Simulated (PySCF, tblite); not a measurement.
# C3H10Si: bond homolysis, EPR parameters

Wanted: bond homolysis, EPR parameters for C3H10Si (`CC(C)[SiH3]`).

Programs: tblite 0.8.0 and PySCF 2.14.0, with routines of our own; each step states its level. All values are computed. Atoms count from 0.

## 1. The starting structure

14 atoms, charge 0, multiplicity 1; geometry from: start built from the parent or by distance geometry.

## 2. Relaxing the molecule with GFN2-xTB

The job: settings as JSON, then the geometry in Å.

```
{"job": {"kind": "relax", "xc": "GFN2-xTB", "basis": "xTB"}, "charge": 0, "multiplicity": 1}
C     -0.489500     1.360100    -0.547900
C     -0.268000     0.142700     0.233200
C     -1.004800    -1.085800    -0.191300
Si     1.561200    -0.283100     0.060700
H     -1.554500     1.669500    -0.628100
H     -0.085800     1.199300    -1.563900
H      0.089900     2.197900    -0.091400
H     -0.485600     0.309500     1.321700
H     -2.096100    -0.904100    -0.310000
H     -0.623200    -1.502800    -1.119900
H     -0.918300    -1.861800     0.587300
H      1.939400    -0.887700     1.386700
H      2.283200     0.935900    -0.178900
H      1.650700    -1.290500    -1.007600
```

Started as:

```console
> OMP_NUM_THREADS=1 python redox_run.py task.json out
```

This one command runs all jobs of the session in turn.

The program printed:

```text
step      E/eV     max force
  0    -360.03121    2.272
  1    -360.17935    0.868
  2    -360.20389    0.398
  3    -360.23203    0.641
  4    -360.25574    0.707
  5    -360.28680    0.487
  6    -360.30355    0.330
  7    -360.32097    0.264
  8    -360.33318    0.363
  9    -360.34194    0.337
 10    -360.34877    0.182
 11    -360.35361    0.195
 12    -360.35775    0.237
 13    -360.36248    0.199
 14    -360.36691    0.193
 15    -360.37109    0.169
 16    -360.37460    0.169
 17    -360.37710    0.153
 18    -360.37878    0.084
 19    -360.38001    0.086
 20    -360.38117    0.085
 21    -360.38244    0.112
 22    -360.38366    0.104
 23    -360.38467    0.080
 24    -360.38540    0.079
 25    -360.38598    0.075
 26    -360.38660    0.065
 27    -360.38743    0.076
 28    -360.38848    0.094
 29    -360.38966    0.104
 30    -360.39086    0.120
 31    -360.39204    0.109
 32    -360.39318    0.096
 33    -360.39426    0.085
 34    -360.39532    0.080
 35    -360.39649    0.087
 36    -360.39780    0.090
 37    -360.39906    0.082
 38    -360.40008    0.070
 39    -360.40075    0.061
 40    -360.40119    0.052
 41    -360.40161    0.063
 42    -360.40203    0.054
 43    -360.40241    0.050
 44    -360.40274    0.052
 45    -360.40303    0.051
 46    -360.40332    0.039
 47    -360.40360    0.053
 48    -360.40385    0.046
 49    -360.40405    0.044
 50    -360.40425    0.039
 51    -360.40449    0.035
 52    -360.40492    0.054
 53    -360.40543    0.068
 54    -360.40603    0.068
 55    -360.40674    0.081
 56    -360.40771    0.087
 57    -360.40924    0.129
 58    -360.41155    0.167
 59    -360.41380    0.169
 60    -360.41438    0.136
 61    -360.41534    0.095
 62    -360.41594    0.055
 63    -360.41635    0.044
 64    -360.41686    0.032
 65    -360.41717    0.032
 66    -360.41742    0.040
 67    -360.41764    0.042
 68    -360.41790    0.037
 69    -360.41819    0.050
 70    -360.41850    0.057
 71    -360.41876    0.036
 72    -360.41897    0.034
 73    -360.41911    0.032
 74    -360.41923    0.034
 75    -360.41933    0.028
 76    -360.41940    0.019
 77    -360.41945    0.017
 78    -360.41948    0.012
 79    -360.41950    0.015
 80    -360.41951    0.008
```

Relaxation path: (not every step is listed)

```tsv
step	energy from step 0 (eV)	largest force (eV/Å)
0	0.0000	2.2720
1	-0.1481	0.8682
2	-0.1727	0.3983
3	-0.2008	0.6409
4	-0.2245	0.7071
5	-0.2556	0.4872
6	-0.2723	0.3297
7	-0.2898	0.2636
8	-0.3020	0.3630
14	-0.3357	0.1931
20	-0.3500	0.0851
26	-0.3554	0.0647
32	-0.3620	0.0955
38	-0.3689	0.0700
44	-0.3715	0.0517
50	-0.3730	0.0395
56	-0.3765	0.0870
62	-0.3847	0.0552
68	-0.3867	0.0373
74	-0.3880	0.0339
75	-0.3881	0.0276
76	-0.3882	0.0190
77	-0.3882	0.0171
78	-0.3883	0.0124
79	-0.3883	0.0146
80	-0.3883	0.0083
```

Close pairs (by a distance rule), those that changed most:

```tsv
bond	before (Å)	after (Å)	change (Å)
C0–C1	1.463	1.527	+0.064
Si3–H11	1.506	1.464	-0.041
C1–C2	1.494	1.527	+0.033
C0–H6	1.116	1.088	-0.028
Si3–H12	1.437	1.464	+0.027
C1–H7	1.122	1.096	-0.026
C1–Si3	1.886	1.910	+0.024
C2–H8	1.113	1.090	-0.023
```

The final coordinates are the input of the step that follows.

## 3. Infrared spectrum with GFN2-xTB

The job: settings as JSON, then the geometry in Å.

```
{"job": {"kind": "ir", "xc": "GFN2-xTB", "basis": "xTB"}, "charge": 0, "multiplicity": 1}
C     -0.529552     1.299732    -0.717829
C     -0.201887     0.151142     0.233367
C     -1.081181    -1.057307    -0.080535
Si     1.651937    -0.302293     0.169593
H     -1.589126     1.551383    -0.669500
H     -0.295322     1.025601    -1.744940
H      0.042417     2.189957    -0.464325
H     -0.446284     0.482289     1.249595
H     -2.136963    -0.799166     0.003579
H     -0.900196    -1.410514    -1.094209
H     -0.876432    -1.876015     0.606315
H      1.914248    -1.376186     1.129811
H      2.454254     0.873884     0.511850
H      1.992732    -0.753453    -1.182082
```

The program printed:

```text
mode    cm-1     km/mol
  1     115.3      0.01
  2     220.3      0.03
  3     232.3      0.07
  4     242.9      0.03
  5     306.9      0.30
  6     378.2      0.60
  7     545.7     61.35
  8     550.3     57.64
  9     669.4     18.30
 10     780.3    184.43
 11     785.1    176.06
 12     790.9    424.59
 13     945.8      4.26
 14     949.0      8.77
 15     994.6      0.67
 16    1040.5     13.75
 17    1134.3      1.01
 18    1179.9      1.28
 19    1281.1      3.78
 20    1311.1      0.16
 21    1414.3      1.49
 22    1426.5      0.35
 23    1502.5      0.01
 24    1510.4      1.83
 25    1513.2      1.80
 26    1517.2      3.99
 27    2249.5    341.27
 28    2256.6    437.12
 29    2257.7    161.67
 30    2914.2     55.69
 31    2997.0      0.16
 32    3000.9    107.44
 33    3016.5      6.73
 34    3022.6     91.26
 35    3028.4     20.29
 36    3028.7     39.13
ZPE 305.707  H(298)-E 326.118  G(298)-E 228.423 kJ/mol  S 327.67 J/(mol K)
```

Which atoms move in the most intense modes:

```tsv
cm⁻¹	km/mol	atoms
780	184.4	H11 51 %, H12 31 %, H13 13 %
785	176.1	H13 56 %, H12 30 %, H11 10 %
791	424.6	H11 32 %, H12 32 %, H13 24 %, Si3 11 %
2250	341.3	H13 95 %
2257	437.1	H12 64 %, H11 32 %
2258	161.7	H11 65 %, H12 32 %
3001	107.4	H4 44 %, H8 42 %
3023	91.3	H5 37 %, H9 33 %, H10 10 %
```

## 4. Optimising the geometry at PBE0-D3(BJ)/def2-SVP

The job, as its differences from that of step 3:

```diff
@@ -1,2 +1,2 @@
-{"job": {"kind": "ir", "xc": "GFN2-xTB", "basis": "xTB"}, "charge": 0, "multiplicity": 1}
+{"job": {"xc": "PBE0", "basis": "def2-SVP", "d3": "d3bj", "grid": 1, "kind": "geom"}, "charge": 0, "multiplicity": 1}
 C     -0.529552     1.299732    -0.717829
```

The program printed:

```text
step   0  E = -409.37980006  max force = 0.019704
step   1  E = -409.38231647  max force = 0.002649
step   2  E = -409.38235613  max force = 0.000304
step   3  E = -409.38236035  max force = 0.000121
optimisation converged
```

It took 25 s on 1 thread of Arm Neoverse N1, shared host.

Along the way:

```tsv
step	energy from step 0 (eV)	largest force component (eV/Å)
0	0.0000	1.0132
1	-0.0685	0.1362
2	-0.0696	0.0156
3	-0.0697	0.0062
```

Distances of close pairs at the start and the end, largest changes first:

```tsv
bond	before (Å)	after (Å)	change (Å)
Si3–H13	1.465	1.498	+0.033
Si3–H11	1.464	1.497	+0.033
Si3–H12	1.464	1.497	+0.033
C0–H5	1.089	1.103	+0.014
C2–H9	1.089	1.103	+0.014
C1–Si3	1.910	1.895	-0.014
C2–H10	1.088	1.101	+0.013
C0–H6	1.088	1.101	+0.013
```

The next job starts from the end point, and lists it.

```tsv
at the end point	value
point group (found at 0.08 Å tolerance)	Cs
rotational constants (GHz, main isotopes)	7.381, 4.113, 2.969
dipole moment (D)	0.85
```

## 5. Single point (C₃H₁₀Si): M06-2X/def2-TZVP

Geometry: PBE0-D3(BJ)/def2-SVP.

The job: settings as JSON, then the geometry in Å.

```
{"job": {"kind": "sp", "xc": "M06-2X", "basis": "def2-TZVP", "grid": 3}, "charge": 0, "multiplicity": 1}
C     -0.537733     1.312353    -0.709450
C     -0.214640     0.145102     0.222517
C     -1.075277    -1.080760    -0.080959
Si     1.631116    -0.282914     0.173125
H     -1.606158     1.580348    -0.652582
H     -0.322689     1.056498    -1.760428
H      0.043994     2.214170    -0.462587
H     -0.414571     0.462981     1.263036
H     -2.148781    -0.837104    -0.011334
H     -0.892810    -1.454800    -1.102213
H     -0.877978    -1.910340     0.615867
H      1.945440    -1.379903     1.141900
H      2.461804     0.913069     0.519753
H      2.014195    -0.741935    -1.200464
```

The program printed:

```text
coarse grid: 46672 points
cycle   1  E = -409.7630797540  dE =  1.030e-01  |g| = 2.738e-01  |ddm| = 2.384e+00
cycle   2  E = -409.7721578112  dE = -9.078e-03  |g| = 2.103e-01  |ddm| = 3.360e-01
cycle   3  E = -409.7832109040  dE = -1.105e-02  |g| = 4.315e-02  |ddm| = 1.706e-01
cycle   4  E = -409.7836836739  dE = -4.728e-04  |g| = 1.220e-02  |ddm| = 4.077e-02
cycle   5  E = -409.7837161754  dE = -3.250e-05  |g| = 2.976e-03  |ddm| = 9.206e-03
cycle   6  E = -409.7837183057  dE = -2.130e-06  |g| = 6.144e-04  |ddm| = 2.213e-03
final grid: 159616 points
cycle   7  E = -409.7842551440  dE = -8.820e-06  |g| = 1.569e-03  |ddm| = 1.204e-02
cycle   8  E = -409.7842553663  dE = -2.222e-07  |g| = 1.105e-03  |ddm| = 2.020e-03
cycle   9  E = -409.7842556294  dE = -2.632e-07  |g| = 2.633e-04  |ddm| = 9.040e-04
cycle  10  E = -409.7842556469  dE = -1.747e-08  |g| = 5.097e-05  |ddm| = 2.102e-04
cycle  11  E = -409.7842556477  dE = -7.794e-10  |g| = 1.167e-05  |ddm| = 6.513e-05
converged SCF energy = -409.7842556477
```

It took 33 s on 1 thread of Arm Neoverse N1, shared host; peak memory 0.86 GiB.

## 6. Geometry optimisation with GFN2-xTB

This step treats C3H9Si radical, labelled `CC(C)[SiH2]` (the label fixes atoms and charge, not where charge and spin sit).

The job: settings as JSON, then the geometry in Å.

```
{"job": {"kind": "relax", "xc": "GFN2-xTB", "basis": "xTB"}, "charge": 0, "multiplicity": 2}
C     -0.521500     1.306200    -0.714700
C     -0.225400     0.153800     0.199500
C     -1.057800    -1.088400    -0.077800
Si     1.628600    -0.268300     0.152500
H     -1.609400     1.576500    -0.641200
H     -0.333700     1.054800    -1.769200
H      0.044400     2.220000    -0.473600
H     -0.403100     0.472000     1.268100
H     -2.139800    -0.843900    -0.012600
H     -0.902200    -1.457500    -1.096900
H     -0.884900    -1.914300     0.609000
H      2.453400     0.906400     0.519600
H      2.003000    -0.739600    -1.183900
```

The program printed:

```text
step      E/eV     max force
  0    -344.70734    1.739
  1    -344.78386    0.438
  2    -344.79359    0.267
  3    -344.80407    0.238
  4    -344.80891    0.190
  5    -344.81265    0.130
  6    -344.81479    0.144
  7    -344.81605    0.090
  8    -344.81655    0.070
  9    -344.81681    0.045
 10    -344.81699    0.040
 11    -344.81713    0.036
 12    -344.81728    0.041
 13    -344.81746    0.046
 14    -344.81767    0.052
 15    -344.81788    0.054
 16    -344.81805    0.040
 17    -344.81815    0.023
 18    -344.81820    0.017
 19    -344.81825    0.016
 20    -344.81830    0.021
 21    -344.81836    0.020
 22    -344.81841    0.017
 23    -344.81844    0.013
 24    -344.81846    0.012
 25    -344.81848    0.014
 26    -344.81849    0.013
 27    -344.81850    0.009
```

Step by step:

```tsv
step	energy from step 0 (eV)	largest force (eV/Å)
0	0.0000	1.7386
1	-0.0765	0.4384
2	-0.0863	0.2666
3	-0.0967	0.2385
4	-0.1016	0.1898
5	-0.1053	0.1298
6	-0.1075	0.1440
7	-0.1087	0.0903
8	-0.1092	0.0697
9	-0.1095	0.0453
10	-0.1096	0.0397
11	-0.1098	0.0356
12	-0.1099	0.0405
13	-0.1101	0.0458
14	-0.1103	0.0525
15	-0.1105	0.0538
16	-0.1107	0.0404
17	-0.1108	0.0226
18	-0.1109	0.0175
19	-0.1109	0.0159
20	-0.1110	0.0214
21	-0.1110	0.0195
22	-0.1111	0.0170
23	-0.1111	0.0131
24	-0.1111	0.0122
25	-0.1111	0.0139
26	-0.1112	0.0128
27	-0.1112	0.0095
```

Close pairs (by a distance rule), those that changed most:

```tsv
bond	before (Å)	after (Å)	change (Å)
C0–H4	1.123	1.090	-0.033
C1–H7	1.129	1.096	-0.033
C0–C1	1.500	1.529	+0.028
Si3–H11	1.482	1.459	-0.022
C2–H8	1.111	1.090	-0.021
C0–H6	1.102	1.088	-0.013
C0–H5	1.100	1.089	-0.011
Si3–H12	1.466	1.459	-0.006
```

The next job starts from the end point, and lists it.

## 7. Vibrational analysis with GFN2-xTB

The job: settings as JSON, then the geometry in Å.

```
{"job": {"kind": "ir", "xc": "GFN2-xTB", "basis": "xTB"}, "charge": 0, "multiplicity": 2}
C     -0.559225     1.301665    -0.711658
C     -0.209896     0.151806     0.233232
C     -1.072676    -1.066095    -0.087980
Si     1.651183    -0.245362     0.118405
H     -1.617379     1.553010    -0.636816
H     -0.351422     1.026335    -1.744457
H      0.019453     2.192304    -0.473888
H     -0.447378     0.476113     1.253172
H     -2.131700    -0.814974    -0.024470
H     -0.872516    -1.421147    -1.097844
H     -0.873107    -1.880276     0.606065
H      2.488102     0.875152     0.534926
H      2.028258    -0.770889    -1.189862
```

The program printed:

```text
mode    cm-1     km/mol
  1     114.9      0.29
  2     221.9      0.01
  3     236.1      0.06
  4     245.3      0.18
  5     307.5      0.46
  6     379.6      0.58
  7     524.5     48.39
  8     542.6     56.11
  9     673.8     14.41
 10     755.0    240.11
 11     941.5     11.94
 12     945.7      4.89
 13     991.7      1.61
 14    1044.4     14.51
 15    1126.8      2.12
 16    1175.0      1.92
 17    1278.4      3.31
 18    1308.5      1.07
 19    1413.8      1.97
 20    1426.5      0.53
 21    1501.4      0.36
 22    1511.0      1.44
 23    1513.0      1.42
 24    1517.9      5.43
 25    2277.6    126.95
 26    2293.5    559.61
 27    2915.3     47.71
 28    2993.6     14.45
 29    2999.0     97.55
 30    3012.5      7.02
 31    3018.8     86.99
 32    3024.7     25.32
 33    3025.9     26.85
ZPE 282.664  H(298)-E 302.683  G(298)-E 203.962 kJ/mol  S 331.11 J/(mol K)
```

The strongest bands and the atoms that carry them (share of the mass-weighted mode):

```tsv
cm⁻¹	km/mol	atoms
524	48.4	H11 55 %, H12 20 %, Si3 10 %
543	56.1	H12 47 %, H11 26 %, Si3 18 %
755	240.1	H11 46 %, H12 44 %
2278	127.0	H12 53 %, H11 45 %
2294	559.6	H11 52 %, H12 44 %
2915	47.7	H7 92 %
2999	97.5	H8 69 %, H4 15 %
3019	87.0	H9 41 %, H5 30 %, H6 10 %
```

## 8. Optimising the geometry at PBE0-D3(BJ)/def2-SVP

This step treats C3H9Si radical, labelled `CC(C)[SiH2]` (the label fixes atoms and charge, not where charge and spin sit).

The job, as its differences from that of step 7:

```diff
@@ -1,2 +1,2 @@
-{"job": {"kind": "ir", "xc": "GFN2-xTB", "basis": "xTB"}, "charge": 0, "multiplicity": 2}
+{"job": {"xc": "PBE0", "basis": "def2-SVP", "d3": "d3bj", "grid": 1, "kind": "geom"}, "charge": 0, "multiplicity": 2}
 C     -0.559225     1.301665    -0.711658
```

The program printed:

```text
step   0  E = -408.73269004  max force = 0.016096
step   1  E = -408.73531614  max force = 0.003203
step   2  E = -408.73540839  max force = 0.000543
step   3  E = -408.73541558  max force = 0.000134
optimisation converged
```

It took 39 s on 1 thread of Arm Neoverse N1, shared host.

Step by step:

```tsv
step	energy from step 0 (eV)	largest force component (eV/Å)
0	0.0000	0.8277
1	-0.0715	0.1647
2	-0.0740	0.0279
3	-0.0742	0.0069
```

Close pairs (by a distance rule), those that changed most:

```tsv
bond	before (Å)	after (Å)	change (Å)
Si3–H12	1.459	1.501	+0.042
Si3–H11	1.459	1.500	+0.041
C0–H4	1.090	1.104	+0.014
C2–H9	1.089	1.103	+0.014
C0–H5	1.089	1.102	+0.014
C2–H8	1.090	1.103	+0.013
C2–H10	1.088	1.101	+0.013
C0–H6	1.088	1.101	+0.013
```

The final coordinates are the input of the step that follows.

```tsv
at the end point	value
point group (found at 0.08 Å tolerance)	C1
rotational constants (GHz, main isotopes)	7.593, 4.238, 3.060
dipole moment (D)	0.95
⟨S²⟩	0.752
```

## 9. Single point (C3H9Si radical, CC(C)[SiH2]): M06-2X/def2-TZVP

Geometry: PBE0-D3(BJ)/def2-SVP.

The job: settings as JSON, then the geometry in Å.

```
{"job": {"kind": "sp", "xc": "M06-2X", "basis": "def2-TZVP", "grid": 3}, "charge": 0, "multiplicity": 2}
C     -0.538492     1.316155    -0.706231
C     -0.221659     0.142090     0.222992
C     -1.080845    -1.080407    -0.094225
Si     1.635188    -0.272597     0.167073
H     -1.607186     1.586120    -0.642707
H     -0.327988     1.062014    -1.758180
H      0.046238     2.215091    -0.457201
H     -0.425392     0.455743     1.263273
H     -2.153929    -0.830582    -0.043900
H     -0.881705    -1.456196    -1.111645
H     -0.897720    -1.909186     0.606961
H      2.475913     0.916331     0.528466
H      2.032418    -0.769589    -1.192811
```

The program printed:

```text
coarse grid: 44200 points
cycle   1  E = -409.1112309084  dE =  1.599e-01  |g| = 1.977e-01  |ddm| = 1.724e+00
cycle   2  E = -409.1231848150  dE = -1.195e-02  |g| = 1.513e-01  |ddm| = 2.972e-01
cycle   3  E = -409.1348844225  dE = -1.170e-02  |g| = 3.555e-02  |ddm| = 1.315e-01
cycle   4  E = -409.1356792725  dE = -7.948e-04  |g| = 1.089e-02  |ddm| = 5.268e-02
cycle   5  E = -409.1357565359  dE = -7.726e-05  |g| = 3.884e-03  |ddm| = 1.463e-02
cycle   6  E = -409.1357722248  dE = -1.569e-05  |g| = 1.305e-03  |ddm| = 7.760e-03
cycle   7  E = -409.1357745522  dE = -2.327e-06  |g| = 3.196e-04  |ddm| = 3.169e-03
final grid: 149808 points
cycle   8  E = -409.1363425375  dE = -7.416e-06  |g| = 1.207e-03  |ddm| = 8.729e-03
cycle   9  E = -409.1363427480  dE = -2.105e-07  |g| = 9.398e-04  |ddm| = 1.711e-03
cycle  10  E = -409.1363431612  dE = -4.132e-07  |g| = 1.991e-04  |ddm| = 7.638e-04
cycle  11  E = -409.1363431848  dE = -2.360e-08  |g| = 5.198e-05  |ddm| = 1.901e-04
cycle  12  E = -409.1363431885  dE = -3.773e-09  |g| = 2.250e-05  |ddm| = 1.232e-04
converged SCF energy = -409.1363431885
```

Run time: 60 s. Hardware: 1 thread of Arm Neoverse N1, shared host; peak memory 0.85 GiB.

## 10. Geometry optimisation with GFN2-xTB

This step treats C3H9Si radical, labelled `[CH2][C@@H](C)[SiH3]` (the label fixes atoms and charge, not where charge and spin sit).

The job: settings as JSON, then the geometry in Å.

```
{"job": {"kind": "relax", "xc": "GFN2-xTB", "basis": "xTB"}, "charge": 0, "multiplicity": 2}
C     -0.521500     1.306200    -0.714700
C     -0.225400     0.153800     0.199500
C     -1.057800    -1.088400    -0.077800
Si     1.628600    -0.268300     0.152500
H     -0.325900     1.052700    -1.749100
H      0.033000     2.212400    -0.471400
H     -0.414100     0.468800     1.252000
H     -2.137300    -0.828100    -0.006300
H     -0.883800    -1.461600    -1.103400
H     -0.887300    -1.913000     0.621200
H      1.938500    -1.383900     1.135000
H      2.453400     0.906400     0.519600
H      2.003000    -0.739600    -1.183900
```

The program printed:

```text
step      E/eV     max force
  0    -343.98948    2.010
  1    -344.10839    1.427
  2    -344.19217    0.768
  3    -344.22870    0.650
  4    -344.26771    0.486
  5    -344.28693    0.251
  6    -344.29266    0.127
  7    -344.29493    0.134
  8    -344.29724    0.127
  9    -344.29880    0.105
 10    -344.29988    0.085
 11    -344.30090    0.125
 12    -344.30215    0.130
 13    -344.30336    0.084
 14    -344.30426    0.068
 15    -344.30485    0.065
 16    -344.30537    0.075
 17    -344.30583    0.069
 18    -344.30617    0.040
 19    -344.30639    0.032
 20    -344.30656    0.039
 21    -344.30670    0.043
 22    -344.30681    0.029
 23    -344.30686    0.020
 24    -344.30690    0.014
 25    -344.30694    0.025
 26    -344.30699    0.029
 27    -344.30705    0.022
 28    -344.30709    0.018
 29    -344.30712    0.014
 30    -344.30714    0.014
 31    -344.30717    0.013
 32    -344.30720    0.015
 33    -344.30722    0.012
 34    -344.30724    0.011
 35    -344.30726    0.011
 36    -344.30727    0.011
 37    -344.30728    0.009
```

Step by step: (not every step is listed)

```tsv
step	energy from step 0 (eV)	largest force (eV/Å)
0	0.0000	2.0104
1	-0.1189	1.4275
2	-0.2027	0.7682
3	-0.2392	0.6499
4	-0.2782	0.4862
5	-0.2974	0.2515
6	-0.3032	0.1267
7	-0.3055	0.1339
8	-0.3078	0.1267
10	-0.3104	0.0845
12	-0.3127	0.1305
14	-0.3148	0.0680
16	-0.3159	0.0752
18	-0.3167	0.0395
20	-0.3171	0.0387
22	-0.3173	0.0293
24	-0.3174	0.0139
26	-0.3175	0.0291
28	-0.3176	0.0183
30	-0.3177	0.0144
32	-0.3177	0.0153
33	-0.3177	0.0121
34	-0.3178	0.0107
35	-0.3178	0.0109
36	-0.3178	0.0115
37	-0.3178	0.0088
```

Close pairs (by a distance rule), those that changed most:

```tsv
bond	before (Å)	after (Å)	change (Å)
Si3–H10	1.519	1.469	-0.050
C0–C1	1.500	1.454	-0.047
C1–Si3	1.902	1.943	+0.041
C2–H7	1.113	1.090	-0.023
C1–H6	1.115	1.093	-0.022
Si3–H11	1.482	1.461	-0.021
C0–H5	1.090	1.072	-0.018
C2–H8	1.105	1.088	-0.018
```

The final coordinates are the input of the step that follows.

## 11. Harmonic vibrations with GFN2-xTB

The job: settings as JSON, then the geometry in Å.

```
{"job": {"kind": "ir", "xc": "GFN2-xTB", "basis": "xTB"}, "charge": 0, "multiplicity": 2}
C     -0.288258     1.224497    -0.735941
C     -0.203524     0.145266     0.234066
C     -1.073235    -1.060139    -0.094709
Si     1.684798    -0.310275     0.180674
H     -0.493897     1.013572    -1.767450
H     -0.120768     2.243829    -0.448973
H     -0.427462     0.503188     1.242143
H     -2.127636    -0.790541    -0.037923
H     -0.869209    -1.415002    -1.102409
H     -0.890407    -1.875656     0.601897
H      1.981935    -1.393036     1.127161
H      2.438432     0.885098     0.551750
H      1.992524    -0.753411    -1.176978
```

The program printed:

```text
mode    cm-1     km/mol
  1     143.4     11.46
  2     171.1      2.68
  3     212.4      0.04
  4     262.0      1.25
  5     333.5      0.26
  6     387.9      1.36
  7     455.0     53.78
  8     525.3     33.36
  9     553.0     56.71
 10     636.9     29.25
 11     744.7    201.73
 12     792.1    337.78
 13     793.6    164.38
 14     896.4      2.05
 15     955.3      4.05
 16    1010.9     13.74
 17    1107.0      8.36
 18    1162.6      8.77
 19    1195.6      3.47
 20    1315.7      1.04
 21    1410.3      0.83
 22    1420.1      0.73
 23    1500.1      0.85
 24    1508.1      3.31
 25    2209.2    331.76
 26    2283.0    145.23
 27    2286.8    404.59
 28    2929.5     45.64
 29    3002.2     41.89
 30    3024.3     39.90
 31    3032.4     25.18
 32    3132.0     19.93
 33    3171.2     45.24
ZPE 266.550  H(298)-E 287.638  G(298)-E 187.443 kJ/mol  S 336.06 J/(mol K)
```

Which atoms move in the most intense modes:

```tsv
cm⁻¹	km/mol	atoms
455	53.8	H4 45 %, H5 36 %, C0 14 %
553	56.7	H11 45 %, H12 23 %, Si3 13 %
745	201.7	H12 47 %, H11 46 %
792	337.8	H12 44 %, H10 32 %, H11 18 %
794	164.4	H10 53 %, H11 33 %
2209	331.8	H10 96 %
2283	145.2	H11 62 %, H12 36 %
2287	404.6	H12 61 %, H11 35 %
```

[end of part 1 of 4]
